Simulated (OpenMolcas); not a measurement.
**A workflow on F**

Wanted: a series of 9 runs (UHF/def2-TZVP, CASSCF(7,4)/def2-TZVP, CASPT2(7,4)/def2-TZVP, CASPT2[IPEA 0](7,4)/def2-TZVP, SC-NEVPT2(7,4)/def2-TZVP, PC-NEVPT2(7,4)/def2-TZVP, MC-PDFT[tPBE](7,4)/def2-TZVP, MC-PDFT[ftPBE](7,4)/def2-TZVP, and more) of F. 

Program for the calculation: OpenMolcas 26.06.

34 further runs of the same task are left out: 34 set aside as unsound or not needed.

### Step 1. A single-point energy at UHF/def2-TZVP (run 1)

File step1.input:

```
* F Hartree-Fock
&GATEWAY
BasLib=$CurrDir
Coord
1
angstrom
F        0.000000       0.000000       0.000000
Basis=def2-TZVP
Group=NoSym
&SEWARD
&SCF
UHF
Spin=2
PrOrbitals=1 1
```

The basis set def2-TZVP is read from a file made from the Basis Set Exchange's data (not shown).

Launch:

```sh
$ export MOLCAS_MEM=1860
$ pymolcas step1.input > step1.log
```

The program printed, cut to the lines that bear on the results:

```text
--- Start Module: gateway ---
[...]
--- Stop Module: gateway /rc=_RC_ALL_IS_WELL_ ---
--- Start Module: seward ---
[...]
      Basis functions           31
--- Stop Module: seward /rc=_RC_ALL_IS_WELL_ ---
--- Start Module: scf ---
[...]
       Convergence after   9 Iterations
[...]
::    Total SCF energy                                -99.4117985004
[...]
      Total spin, S                                     0.5018373829
[...]
      Total electronic charge=    9.000000
      Total            charge=   -0.000000
[...]
      Dipole Moment (debye):
      Origin of the operator (angstrom)=    0.0000    0.0000    0.0000
                   X=  5.7838E-16               Y= -6.6345E-18               Z=  5.9040E-17           Total=  5.8143E-16
      Quadrupole Moment (debye*angstrom):
[...]
--- Stop Module: scf /rc=_RC_ALL_IS_WELL_ ---
[...]
```

Run time: 1.5 s. Hardware: 1 thread of Arm Neoverse V2, shared host; peak memory 0.37 GiB.

### Step 2. The F atom: the energy at CASSCF(7,4)/def2-TZVP (run 2)

File step2.input:

```
&gateway
baslib=$CurrDir
coord
1
angstrom
F        0.000000       0.000000       0.000000
basis=def2-TZVP
group=NoSym
&seward
&rasscf
fileorb=$CurrDir/step1.UnaOrb
spin=2
nactel=7 0 0
inactive=1
ras2=4
orblisting=Nothing
```

The basis set def2-TZVP is read from a file made from the Basis Set Exchange's data (not shown).

Launch:

```sh
$ export MOLCAS_MEM=1860
$ pymolcas step2.input > step2.log
```

The program printed, cut to the lines that bear on the results:

```text
--- Start Module: gateway ---
[...]
--- Stop Module: gateway /rc=_RC_ALL_IS_WELL_ ---
--- Start Module: seward ---
[...]
      Basis functions           31
--- Stop Module: seward /rc=_RC_ALL_IS_WELL_ ---
--- Start Module: rasscf ---
[...]
      Number of active orbitals                  4
[...]
      Spin quantum number                      0.5
[...]
      Active orbitals                            4
[...]
      Number of CSFs                             4
[...]
      Number of root(s) required                 1
[...]
 ###    WARNING: Problems in orbital optimization.                           ###
 ###############################################################################
  Warning: In symmetry  1, orbital p=   2 has diagonal density matrix element D(p,p) close to two. (2 - D(p,p))=  4.440892E-16
[...]
 ###    WARNING: Problems in orbital optimization.                           ###
 ###############################################################################
  Warning: In symmetry  1, orbital p=   2 has diagonal density matrix element D(p,p) close to two. (2 - D(p,p))=  4.440892E-16
[...]
 ###    WARNING: Problems in orbital optimization.                           ###
 ###############################################################################
  Warning: In symmetry  1, orbital p=   2 has diagonal density matrix element D(p,p) close to two. (2 - D(p,p))=  0.000000E+00
[...]
      Convergence after  7 iterations
[...]
      printout of CI-coefficients larger than  0.05 for root  1
      energy=     -99.407167
      conf/sym  1111     Coeff  Weight
             1  222u   1.00000 1.00000
      Natural orbitals and occupation numbers for root  1
      sym 1:   2.000000   2.000000   2.000000   1.000000
      ************************************************************************************************************************
      *                                                    Final results                                                     *
[...]
::    RASSCF root number  1 Total energy:    -99.40716747
[...]
      Total electronic charge=    9.000000
      Total            charge=   -0.000000
[...]
      Dipole Moment (debye):
      Origin of the operator (angstrom)=    0.0000    0.0000    0.0000
                   X=  4.1457E-16               Y=  1.4308E-16               Z= -5.0657E-17           Total=  4.4149E-16
      Quadrupole Moment (debye*angstrom):
[...]
--- Stop Module: rasscf /rc=_RC_ALL_IS_WELL_ ---
[...]
```

Wall time 1.6 s (1 thread of Arm Neoverse V2, shared host); peak memory 0.37 GiB.

Runs 3 to 8 aren't shown in full; the table further down has their settings and results.

### Step 3. The F atom: the energy at MRCI(7,4)/def2-TZVP (run 9)

File step9.inp:

```
>>> EXPORT MOLCAS_PRINT=2

&GATEWAY
 BasLib
 $CurrDir
 Coord
 1
 angstrom
 F        0.000000       0.000000       0.000000
 Basis
 def2-TZVP
 Group
 NoSym

&SEWARD

&RASSCF
 FileOrb
 $CurrDir/step2.RasOrb
 Spin
 2
 Nactel
 7 0 0
 Inactive
 1
 Ras2
 4
 OrbListing
 Nothing

&MOTRA
 LumOrb
 Frozen
 1

&GUGA
 Electrons
 7
 Spin
 2
 Inactive
 0
 Active
 4
 CIAll
 1

&MRCI
 SDCI
```

The basis set def2-TZVP is read from a file made from the Basis Set Exchange's data (not shown).

Launch:

```sh
$ export MOLCAS_MEM=1860
$ pymolcas step9.inp > step9.log
```

The program printed, cut to the lines that bear on the results:

```text
--- Start Module: gateway ---
[...]
--- Stop Module: gateway /rc=_RC_ALL_IS_WELL_ ---
[...]
      Basis functions           31
[...]
      Number of active orbitals                  4
[...]
      Spin quantum number                      0.5
[...]
      Active orbitals                            4
[...]
      Number of CSFs                             4
[...]
      Number of root(s) required                 1
[...]
 ###    WARNING: Problems in orbital optimization.                           ###
 ###############################################################################
  Warning: In symmetry  1, orbital p=   2 has diagonal density matrix element D(p,p) close to two. (2 - D(p,p))=  0.000000E+00
[...]
      Convergence after  4 iterations
[...]
      printout of CI-coefficients larger than  0.05 for root  1
      energy=     -99.407167
      conf/sym  1111     Coeff  Weight
             1  222u   1.00000 1.00000
      Natural orbitals and occupation numbers for root  1
      sym 1:   2.000000   2.000000   2.000000   1.000000
      ************************************************************************************************************************
      *                                                    Final results                                                     *
[...]
::    RASSCF root number  1 Total energy:    -99.40716747
[...]
      Dipole Moment (debye):
      Origin of the operator (angstrom)=    0.0000    0.0000    0.0000
                   X=  4.1457E-16               Y=  1.4308E-16               Z= -5.0658E-17           Total=  4.4149E-16
      Quadrupole Moment (debye*angstrom):
[...]
      *** WARNING: Default frozen orbitals is overwritten by user input.
      *** Default values:   1
[...]
--- Start Module: guga ---
[...]
--- Stop Module: guga /rc=_RC_ALL_IS_WELL_ ---
--- Start Module: mrci ---
[...]
       (But an ACPF correction will be computed)
       USE THE DEFAULT ACPF G-VALUE GFAC=  0.28571428571428570
[...]
                      CI ENERGY:   -99.61735510
[...]
                ACPF CORRECTION:    -0.00534925
[...]
      Total electronic charge=    9.000000
      Total            charge=    0.000000
[...]
     ACPF CORRECTION:     -0.00534925
[...]
  CI State   1     Total energy:    -99.61735510     QDav:     -0.00756598     QACPF:     -0.00534925
[...]
--- Stop Module: mrci /rc=_RC_ALL_IS_WELL_ ---
[...]
```

Run time: 1.8 s. Hardware: 1 thread of Arm Neoverse V2, shared host; peak memory 0.37 GiB.

### Step 4. The series

```csv
run,level,active rule,inactive,energy (Eh),dipole moment (D) of the reference,wall time
1,UHF/def2-TZVP,–,–,-99.411799,0.00,1.5 s
2,"CASSCF(7,4)/def2-TZVP",full valence,1,-99.407167,0.00,1.6 s
3,"CASPT2(7,4)/def2-TZVP",full valence,1,-99.612787,0.00,1.6 s
4,"CASPT2[IPEA 0](7,4)/def2-TZVP",full valence,1,-99.615198,0.00,1.6 s
5,"SC-NEVPT2(7,4)/def2-TZVP",full valence,1,-99.589721,0.00,1.6 s
6,"PC-NEVPT2(7,4)/def2-TZVP",full valence,1,-99.590107,0.00,1.6 s
7,"MC-PDFT[tPBE](7,4)/def2-TZVP",full valence,1,-99.653978,0.00,1.7 s
8,"MC-PDFT[ftPBE](7,4)/def2-TZVP",full valence,1,-99.684853,0.00,1.7 s
9,"MRCI(7,4)/def2-TZVP",full valence,1,-99.617355,0.00,1.8 s
```

### Step 5. Results

```
                                     quantity         value
                  F atom, run 9: total energy  -99.61736 Eh
F atom, run 9: dipole moment (CASSCF density)        0.00 D
```

Active-space methods hold only the correlation inside their space unless a perturbation or CI step follows. All runs together took 15 s, the longest 1.8 s.
